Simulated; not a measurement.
**Ge2TeS: how the settings move a single-point run**

Question: which choices in the input matter for Ge2TeS? The cell is built on a prototype (ordering on rocksalt) and needn't be the phase found in nature.

Computed with an electronic-structure code (reference: DFT, r2SCAN, plane waves, PAW, unless a step's input says otherwise).

4 further runs of the same task are left out: 1 for a known fault of the program, 3 that didn't finish.

## (1) The structure to begin with

The structure is tetragonal, space group P4/mmm (No. 123). The conventional cell has a = 4.043 Å, b = 4.043 Å, c = 5.739 Å, α = 90.00°, β = 90.00°, γ = 90.00°. S (site symmetry 4/mmm) is surrounded by 6 Ge at 2.86 to 2.87 Å. Ge (site symmetry 4/mmm) is surrounded by 4 Te at 2.86 Å and 2 S at 2.87 Å. Around Te (site symmetry 4/mmm) lie 6 Ge at 2.86 to 2.87 Å. Around Ge (site symmetry 4/mmm) lie 4 S at 2.86 Å and 2 Te at 2.87 Å.

Coordinates:

```
S Ge Te
1.0
     4.04253    0.00000    0.00000
     0.00000    4.04253    0.00000
     0.00000    0.00000    5.73908
S Ge Te
1 2 1
Direct
  0.00000 0.00000 0.00000
  0.00000 0.00000 0.50000
  0.50000 0.50000 0.00000
  0.50000 0.50000 0.50000
```

## (2) Baseline

Input file input.yaml:

```yaml
crystal:
  lattice:
    - [4.0425341837, 0.0, 0.0]
    - [0.0, 4.0425341837, 0.0]
    - [0.0, 0.0, 5.7390760323]
  atoms:
    - { symbol: S, position: [0.0, 0.0, 0.0] }
    - { symbol: Ge, position: [0.0, 0.0, 0.5] }
    - { symbol: Te, position: [0.5, 0.5, 0.5] }
    - { symbol: Ge, position: [0.5, 0.5, 0.0] }
kpoints:
  mp_grid: { grid: [4, 4, 4] }
hamiltonian:
  xc: r2scan
scf:
  occupations: { method: fermi_dirac, width: 0.02 }
  n_extra_bands: 5
output:
  forces: true
  stress: true
  eigenvalues: true
```

On the command line:

```bash
$ dft run input.yaml --threads 4 --pin off --max-ram 3686MiB --backend cpu --events-out ev --progress --plain --runs-dir out
```

## (3) Changing settings: accuracy high

Changes to input.yaml since step 2:

```diff
@@ -21 +21,2 @@
   eigenvalues: true
+accuracy: high
```

Before running it: what results should come out? Wanted: for each run, ending; energy change; pressure; gap; force.

As calculated:

```csv
run,ending,energy change,pressure (GPa),gap (eV),force (eV/Å),cycles,time
reference,converged,0,-0.3,0.03,0.00,7,4.3 s
1: accuracy high,converged,0.0 meV/atom,-0.3,0.03,0.00,10,6.3 s
```

Residual by cycle in the longest SCF loop of each run; runs are numbered as in the table. The quantity is the density residual dr2, in eV.

```csv
cycle,reference,run 1
1,0.0127,0.0127
2,0.00516,0.00516
3,0.00114,0.00114
4,2.3e-5,2.3e-5
5,5.0e-6,5.0e-6
6,5.4e-7,5.4e-7
7,3.2e-8,3.2e-8
8,-,2.7e-9
9,-,1.8e-10
10,-,1.2e-11
```

**Reading.** Changing the accuracy level leaves the energy as it was (0.0 meV/atom). Cost: 10 SCF cycles against 7, 6.3 s against 4.3 s.
